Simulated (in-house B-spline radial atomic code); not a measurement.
# Mc⁹⁺: binding energies from hole states

Aim: the cost of two holes at once in Mc⁹⁺, against the sum of the two single holes.

Program: in-house B-spline radial atomic code version 1. Level of theory: Dirac-Hartree-Fock, average of configuration, Fermi nucleus, basis-set limit. These are calculated values, not measurements, unless marked.

### Step 1. Starting point

- element: moscovium (Z = 115)
- charge: +9
- electrons: 106
- configuration: [Rn] 5f14 6d5 7s1
- Hamiltonian: Dirac-Coulomb
- nucleus: Fermi, rms radius 6.104 fm

The outer shells:

[Rn] 5f14 6d5 7s1
```
[Rn] core
5f [↑↓][↑↓][↑↓][↑↓][↑↓][↑↓][↑↓]
6d [↑ ][↑ ][↑ ][↑ ][↑ ]
7s [↑ ]
```

The boxes draw the filling by Hund's rule, which heavy ions in jj coupling don't follow; these runs average over all states of the configuration.

The configuration is taken from the isoelectronic series, and need not be the lowest at this charge.

Settings of the run:

```ini
Z = 115
electrons = 106.0
configuration = [Rn] 5f14 6d5 7s1
hamiltonian = dirac
method = hf
spin_polarised = False
nucleus = fermi
rms_radius = 6.103572572549927
mass_number = 290
atomic_mass = 290.196235
speed_of_light = 137.035999084
```

The reference is known from an earlier run: -50927.271142 hartree in all. Up to eight levels, counted from the top:

```tsv
orbital	occupation	energy (eV)	<r> (bohr)
6s1/2	2	-323.53	0.8622
6p1/2	2	-274.56	0.9049
5f5/2	6	-260.92	0.6442
5f7/2	8	-252.70	0.6585
6p3/2	4	-210.11	1.092
6d3/2	2	-149.39	1.257
6d5/2	3	-143.16	1.314
7s1/2	1	-126.89	1.694
```

Single holes known from earlier runs (ΔSCF): 1s 207016.5 eV, 2p1/2 41865.3 eV, 2p3/2 29224.6 eV, 3s 11767.9 eV, 3p3/2 8153.23 eV, 3d3/2 7321.83 eV, 4p1/2 3291.92 eV, 4f7/2 1272.08 eV, 5p1/2 945.31 eV, 5f5/2 256.33 eV.

### Step 2. The 2p3/2 and 4p1/2 holes

In configurations, a minus sign after the shell means j = l − 1/2 and a plus sign j = l + 1/2; the count of electrons follows.

Changes to the settings of step 1:

```diff
@@ -1,4 +1,4 @@
 Z = 115
-electrons = 106.0
-configuration = [Rn] 5f14 6d5 7s1
+electrons = 104.0
+configuration = 1s2 2s2 2p-2 2p+3 3s2 3p6 3d10 4s2 4p-1 4p+4 4d10 4f14 5s2 5p6 5d10 5f14 6s2 6p6 6d5 7s1
 hamiltonian = dirac
```

From the run's result record (rounded, not every field):

```text
status: converged
iterations: 10
energy [hartree]: {"total": -49728.7184139, "kinetic": 73640.5889181, "nuclear": -139468.586143, "coulomb": 16765.0500282, "exact_exchange": -665.771217421}
breit [hartree]: {"gaunt": 92.69014, "retardation": -8.956081, "frequency_dependence": -2.269154}
qed [hartree]: {"uehling": -38.02522, "wichmann_kroll": 2.430739}
recoil [hartree]: 0.04596012
orbitals [hartree, bohr; first row names the columns]:
  - ["name", "occ", "eps", "<r>"]
  - ["1s1/2", 2.0, -7639.2622, 0.0093142]
  - ["2s1/2", 2.0, -1598.9403, 0.038064]
  - ["2p1/2", 2.0, -1563.5036, 0.02924]
  - ["2p3/2", 3.0, -1095.4434, 0.043234]
  - ["3s1/2", 2.0, -444.5507, 0.10106]
  - ["3p1/2", 2.0, -425.97515, 0.093085]
  - ["3p3/2", 4.0, -310.37564, 0.11742]
  - ["3d3/2", 4.0, -281.20676, 0.099811]
  - ["3d5/2", 6.0, -261.79789, 0.10649]
  - ["4s1/2", 2.0, -136.97089, 0.2163]
  - ["4p1/2", 1.0, -128.03048, 0.21178]
  - ["4p3/2", 4.0, -93.913042, 0.25439]
  - ["4d3/2", 4.0, -78.89762, 0.24493]
  - ["4d5/2", 6.0, -73.712086, 0.25614]
  - ["4f5/2", 6.0, -53.993647, 0.23431]
  - ["4f7/2", 8.0, -52.473049, 0.23953]
  - ["5s1/2", 2.0, -42.872937, 0.42537]
  - ["5p1/2", 2.0, -38.38272, 0.42988]
  - ["5p3/2", 4.0, -28.429015, 0.51101]
  - ["5d3/2", 4.0, -21.772583, 0.53371]
  - ["5d5/2", 6.0, -20.321871, 0.55699]
  - ["5f5/2", 6.0, -12.08612, 0.613]
  - ["5f7/2", 8.0, -11.746966, 0.62601]
  - ["6s1/2", 2.0, -13.940995, 0.8363]
  - ["6p1/2", 2.0, -12.073569, 0.87302]
  - ["6p3/2", 4.0, -9.481973, 1.0434]
  - ["6d3/2", 2.0, -7.0990915, 1.1761]
  - ["6d5/2", 3.0, -6.8209197, 1.2265]
  - ["7s1/2", 1.0, -5.9353157, 1.5873]
sum_r [bohr^k]: {"-1": 1213.952, "1": 42.80842, "2": 32.8912}
energy_minus_base [hartree]: 1198.55273
```

It took 2 s on 1 thread, shared host.

energy_minus_base is the energy less that of the reference run.

### Step 3. The 1s and 2p1/2 holes

Settings of the run:

```ini
Z = 115
electrons = 104.0
configuration = 1s1 2s2 2p-1 2p+4 3s2 3p6 3d10 4s2 4p6 4d10 4f14 5s2 5p6 5d10 5f14 6s2 6p6 6d5 7s1
hamiltonian = dirac
method = hf
spin_polarised = False
nucleus = fermi
rms_radius = 6.103572572549927
mass_number = 290
atomic_mass = 290.196235
speed_of_light = 137.035999084
```

Main fields:

```text
status: converged
iterations: 15
energy [hartree]: {"total": -41742.5223165, "kinetic": 58358.8960127, "nuclear": -115767.407826, "coulomb": 16219.889973, "exact_exchange": -553.900476584}
breit [hartree]: {"gaunt": 46.7872, "retardation": -6.387519, "frequency_dependence": -1.641054}
qed [hartree]: {"uehling": -23.66979, "wichmann_kroll": 1.498884}
recoil [hartree]: 0.04459416
orbitals [hartree, bohr; first row names the columns]:
  - ["name", "occ", "eps", "<r>"]
  - ["1s1/2", 1.0, -7747.5764, 0.0093654]
  - ["2s1/2", 2.0, -1627.4444, 0.037687]
  - ["2p1/2", 1.0, -1606.3699, 0.028872]
  - ["2p3/2", 4.0, -1117.2302, 0.042602]
  - ["3s1/2", 2.0, -452.05391, 0.10005]
  - ["3p1/2", 2.0, -435.3724, 0.09164]
  - ["3p3/2", 4.0, -316.0635, 0.1162]
  - ["3d3/2", 4.0, -285.9695, 0.098708]
  - ["3d5/2", 6.0, -266.1091, 0.10531]
  - ["4s1/2", 2.0, -139.07511, 0.21429]
  - ["4p1/2", 2.0, -130.09912, 0.20861]
  - ["4p3/2", 4.0, -95.221308, 0.25193]
  - ["4d3/2", 4.0, -80.028476, 0.24253]
  - ["4d5/2", 6.0, -74.45353, 0.254]
  - ["4f5/2", 6.0, -54.241951, 0.23276]
  - ["4f7/2", 8.0, -52.565059, 0.23814]
  - ["5s1/2", 2.0, -43.284792, 0.42239]
  - ["5p1/2", 2.0, -38.951431, 0.42606]
  - ["5p3/2", 4.0, -28.702536, 0.5073]
  - ["5d3/2", 4.0, -21.922065, 0.53051]
  - ["5d5/2", 6.0, -20.431144, 0.554]
  - ["5f5/2", 6.0, -12.044488, 0.61245]
  - ["5f7/2", 8.0, -11.694456, 0.62588]
  - ["6s1/2", 2.0, -14.03518, 0.83159]
  - ["6p1/2", 2.0, -12.201694, 0.86541]
  - ["6p3/2", 4.0, -9.5403333, 1.0373]
  - ["6d3/2", 2.0, -7.1219808, 1.1712]
  - ["6d5/2", 3.0, -6.8383544, 1.2222]
  - ["7s1/2", 1.0, -6.3222688, 1.5794]
sum_r [bohr^k]: {"-1": 1007.418, "1": 42.79351, "2": 32.64145}
energy_minus_base [hartree]: 9184.74883
```

Run time: 2.3 s. Hardware: 1 thread, shared host.

### Step 4. The 4f7/2 and 5p1/2 holes

Settings of the run:

```ini
Z = 115
electrons = 104.0
configuration = 1s2 2s2 2p6 3s2 3p6 3d10 4s2 4p6 4d10 4f-6 4f+7 5s2 5p-1 5p+4 5d10 5f14 6s2 6p6 6d5 7s1
hamiltonian = dirac
method = hf
spin_polarised = False
nucleus = fermi
rms_radius = 6.103572572549927
mass_number = 290
atomic_mass = 290.196235
speed_of_light = 137.035999084
```

Main fields:

```text
status: converged
iterations: 10
energy [hartree]: {"total": -50844.2143418, "kinetic": 74881.3894187, "nuclear": -142128.232395, "coulomb": 17098.0290169, "exact_exchange": -695.400382356}
breit [hartree]: {"gaunt": 98.55786, "retardation": -9.865326, "frequency_dependence": -2.874816}
qed [hartree]: {"uehling": -38.00767, "wichmann_kroll": 2.431653}
recoil [hartree]: 0.04453936
orbitals [hartree, bohr; first row names the columns]:
  - ["name", "occ", "eps", "<r>"]
  - ["1s1/2", 2.0, -7617.11, 0.0093172]
  - ["2s1/2", 2.0, -1584.8696, 0.038162]
  - ["2p1/2", 2.0, -1545.9953, 0.029336]
  - ["2p3/2", 4.0, -1080.9689, 0.043263]
  - ["3s1/2", 2.0, -438.40202, 0.10164]
  - ["3p1/2", 2.0, -419.08178, 0.09369]
  - ["3p3/2", 4.0, -305.32523, 0.11838]
  - ["3d3/2", 4.0, -275.0217, 0.10088]
  - ["3d5/2", 6.0, -256.30726, 0.10746]
  - ["4s1/2", 2.0, -135.29532, 0.21786]
  - ["4p1/2", 2.0, -125.66386, 0.21327]
  - ["4p3/2", 4.0, -92.478286, 0.2566]
  - ["4d3/2", 4.0, -77.541347, 0.24754]
  - ["4d5/2", 6.0, -72.209998, 0.25914]
  - ["4f5/2", 6.0, -52.831795, 0.23761]
  - ["4f7/2", 7.0, -51.250038, 0.24458]
  - ["5s1/2", 2.0, -42.297398, 0.42873]
  - ["5p1/2", 1.0, -38.066545, 0.43561]
  - ["5p3/2", 4.0, -28.142892, 0.51535]
  - ["5d3/2", 4.0, -21.410936, 0.54047]
  - ["5d5/2", 6.0, -20.110874, 0.56247]
  - ["5f5/2", 6.0, -11.970185, 0.62013]
  - ["5f7/2", 8.0, -11.664593, 0.63095]
  - ["6s1/2", 2.0, -13.879389, 0.84025]
  - ["6p1/2", 2.0, -11.995912, 0.87705]
  - ["6p3/2", 4.0, -9.4383264, 1.0485]
  - ["6d3/2", 2.0, -7.0510636, 1.1843]
  - ["6d5/2", 3.0, -6.7866947, 1.2335]
  - ["7s1/2", 1.0, -5.9173704, 1.5923]
sum_r [bohr^k]: {"-1": 1237.078, "1": 42.76015, "2": 33.16143}
energy_minus_base [hartree]: 83.0568001
```

It took 1.7 s on 1 thread, shared host.

### Step 5. The 3p3/2 and 3d3/2 holes

Settings of the run:

```ini
Z = 115
electrons = 104.0
configuration = 1s2 2s2 2p6 3s2 3p-2 3p+3 3d-3 3d+6 4s2 4p6 4d10 4f14 5s2 5p6 5d10 5f14 6s2 6p6 6d5 7s1
hamiltonian = dirac
method = hf
spin_polarised = False
nucleus = fermi
rms_radius = 6.103572572549927
mass_number = 290
atomic_mass = 290.196235
speed_of_light = 137.035999084
```

Main fields:

```text
status: converged
iterations: 10
energy [hartree]: {"total": -50353.6430444, "kinetic": 74382.1868087, "nuclear": -140888.048098, "coulomb": 16828.9413986, "exact_exchange": -676.723153312}
breit [hartree]: {"gaunt": 96.65932, "retardation": -9.583811, "frequency_dependence": -2.726706}
qed [hartree]: {"uehling": -38.06678, "wichmann_kroll": 2.435244}
recoil [hartree]: 0.04486899
orbitals [hartree, bohr; first row names the columns]:
  - ["name", "occ", "eps", "<r>"]
  - ["1s1/2", 2.0, -7628.1083, 0.0093168]
  - ["2s1/2", 2.0, -1594.5563, 0.038135]
  - ["2p1/2", 2.0, -1556.1535, 0.029305]
  - ["2p3/2", 4.0, -1090.3072, 0.04324]
  - ["3s1/2", 2.0, -443.75759, 0.10123]
  - ["3p1/2", 2.0, -424.89677, 0.093252]
  - ["3p3/2", 3.0, -310.55331, 0.11806]
  - ["3d3/2", 3.0, -281.14572, 0.10059]
  - ["3d5/2", 6.0, -262.03378, 0.10663]
  - ["4s1/2", 2.0, -137.35869, 0.21621]
  - ["4p1/2", 2.0, -127.89262, 0.21117]
  - ["4p3/2", 4.0, -93.952842, 0.25402]
  - ["4d3/2", 4.0, -79.146197, 0.24432]
  - ["4d5/2", 6.0, -73.83606, 0.25586]
  - ["4f5/2", 6.0, -54.418828, 0.23347]
  - ["4f7/2", 8.0, -52.860737, 0.23846]
  - ["5s1/2", 2.0, -42.854783, 0.42541]
  - ["5p1/2", 2.0, -38.398592, 0.43027]
  - ["5p3/2", 4.0, -28.398338, 0.51119]
  - ["5d3/2", 4.0, -21.75377, 0.53394]
  - ["5d5/2", 6.0, -20.323928, 0.55683]
  - ["5f5/2", 6.0, -12.122253, 0.61172]
  - ["5f7/2", 8.0, -11.794184, 0.62417]
  - ["6s1/2", 2.0, -13.931862, 0.83665]
  - ["6p1/2", 2.0, -12.071444, 0.87321]
  - ["6p3/2", 4.0, -9.4740983, 1.0441]
  - ["6d3/2", 2.0, -7.0947092, 1.1768]
  - ["6d5/2", 3.0, -6.821796, 1.2264]
  - ["7s1/2", 1.0, -5.9336631, 1.5877]
sum_r [bohr^k]: {"-1": 1226.296, "1": 42.81637, "2": 32.88776}
energy_minus_base [hartree]: 573.628098
```

Run time: 1.8 s. Hardware: 1 thread, shared host.

### Step 6. The 3s and 5f5/2 holes

Settings of the run:

```ini
Z = 115
electrons = 104.0
configuration = 1s2 2s2 2p6 3s1 3p6 3d10 4s2 4p6 4d10 4f14 5s2 5p6 5d10 5f-5 5f+8 6s2 6p6 6d5 7s1
hamiltonian = dirac
method = hf
spin_polarised = False
nucleus = fermi
rms_radius = 6.103572572549927
mass_number = 290
atomic_mass = 290.196235
speed_of_light = 137.035999084
```

Main fields:

```text
status: converged
iterations: 13
energy [hartree]: {"total": -50484.1354843, "kinetic": 74106.7076072, "nuclear": -140909.740911, "coulomb": 17002.859703, "exact_exchange": -683.961883587}
breit [hartree]: {"gaunt": 97.31051, "retardation": -9.709265, "frequency_dependence": -2.894391}
qed [hartree]: {"uehling": -37.36758, "wichmann_kroll": 2.395421}
recoil [hartree]: 0.04371666
orbitals [hartree, bohr; first row names the columns]:
  - ["name", "occ", "eps", "<r>"]
  - ["1s1/2", 2.0, -7623.439, 0.0093167]
  - ["2s1/2", 2.0, -1588.9401, 0.038167]
  - ["2p1/2", 2.0, -1551.0038, 0.029314]
  - ["2p3/2", 4.0, -1085.1809, 0.043224]
  - ["3s1/2", 1.0, -440.90472, 0.10202]
  - ["3p1/2", 2.0, -421.09226, 0.093431]
  - ["3p3/2", 4.0, -306.65894, 0.1181]
  - ["3d3/2", 4.0, -277.22097, 0.10048]
  - ["3d5/2", 6.0, -258.41537, 0.10706]
  - ["4s1/2", 2.0, -135.50225, 0.21712]
  - ["4p1/2", 2.0, -126.10966, 0.21226]
  - ["4p3/2", 4.0, -92.606158, 0.25582]
  - ["4d3/2", 4.0, -77.737141, 0.24652]
  - ["4d5/2", 6.0, -72.442679, 0.25797]
  - ["4f5/2", 6.0, -52.943787, 0.23636]
  - ["4f7/2", 8.0, -51.382938, 0.24137]
  - ["5s1/2", 2.0, -42.313639, 0.4284]
  - ["5p1/2", 2.0, -37.866901, 0.43342]
  - ["5p3/2", 4.0, -28.076092, 0.51515]
  - ["5d3/2", 4.0, -21.377516, 0.53913]
  - ["5d5/2", 6.0, -20.04869, 0.56249]
  - ["5f5/2", 5.0, -11.907881, 0.62037]
  - ["5f7/2", 8.0, -11.600813, 0.63349]
  - ["6s1/2", 2.0, -13.841636, 0.8417]
  - ["6p1/2", 2.0, -11.985563, 0.87885]
  - ["6p3/2", 4.0, -9.4270584, 1.0495]
  - ["6d3/2", 2.0, -7.0492803, 1.1849]
  - ["6d5/2", 3.0, -6.7835763, 1.234]
  - ["7s1/2", 1.0, -6.0425379, 1.5929]
sum_r [bohr^k]: {"-1": 1226.46, "1": 42.68637, "2": 32.99838}
energy_minus_base [hartree]: 443.135658
```

It took 2 s on 1 thread, shared host.

Radial density 4πr²n(r) and radial functions P(r) = rR(r):

```tsv
r (bohr)	4πr²n	5f7/2	6d5/2	7s1/2
0.00127	107.2	0.0000	0.0000	0.0839
0.00197	149.9	0.0000	0.0002	0.0938
0.00307	191.5	0.0000	0.0006	0.0952
0.00477	214.1	0.0000	0.0018	0.0793
0.00742	203.9	0.0002	0.0060	0.0360
0.0115	179.1	0.0010	0.0181	-0.0367
0.0179	192.3	0.0050	0.0510	-0.1142
0.0279	230.5	0.0218	0.1252	-0.1198
0.0434	204.9	0.0829	0.2441	0.0214
0.0674	214.1	0.2566	0.3130	0.1823
0.105	208.2	0.5902	0.1011	-0.0079
0.163	173.9	0.8256	-0.3469	-0.3399
0.254	155.4	0.3068	-0.2296	0.1059
0.394	80.35	-0.9196	0.5294	0.3471
0.613	63.23	-1.4044	0.2095	-0.5253
0.953	25.96	-0.7331	-0.9328	-0.0520
1.48	7.242	-0.1429	-0.8851	0.9878
2.31	0.4509	-0.0072	-0.2029	0.4920
3.59	0.001644	-0.0001	-0.0081	0.0370
5.58	5.004e-08	0.0000	0.0000	0.0002
```

Clear maxima of the radial density (full grid of the record): 0.0048, 0.028, 0.084, 0.20 bohr.

### Step 7. Results

| two holes | ΔSCF (eV) | less the two single holes (eV) |
| --- | --- | --- |
| 2p3/2 and 4p1/2 | 32614.3 | 97.76 |
| 1s and 2p1/2 | 249929.7 | 1047.87 |
| 4f7/2 and 5p1/2 | 2260.09 | 42.70 |
| 3p3/2 and 3d3/2 | 15609.2 | 134.16 |
| 3s and 5f5/2 | 12058.3 | 34.07 |

What this shows: Two holes cost more than the sum of each, because the second electron leaves a more charged ion. The excess runs from 34.1 eV (3s and 5f5/2) to 1047.9 eV (1s and 2p1/2); it tends to be largest where both holes are compact. Two partly filled shells share a symmetry and can mix in the average, which may lower the energy, in these hole states: 1s and 2p1/2; 3p3/2 and 3d3/2; 3s and 5f5/2; 1s; 3s; 3d3/2. Values are for the free ion, measured from the vacuum level.
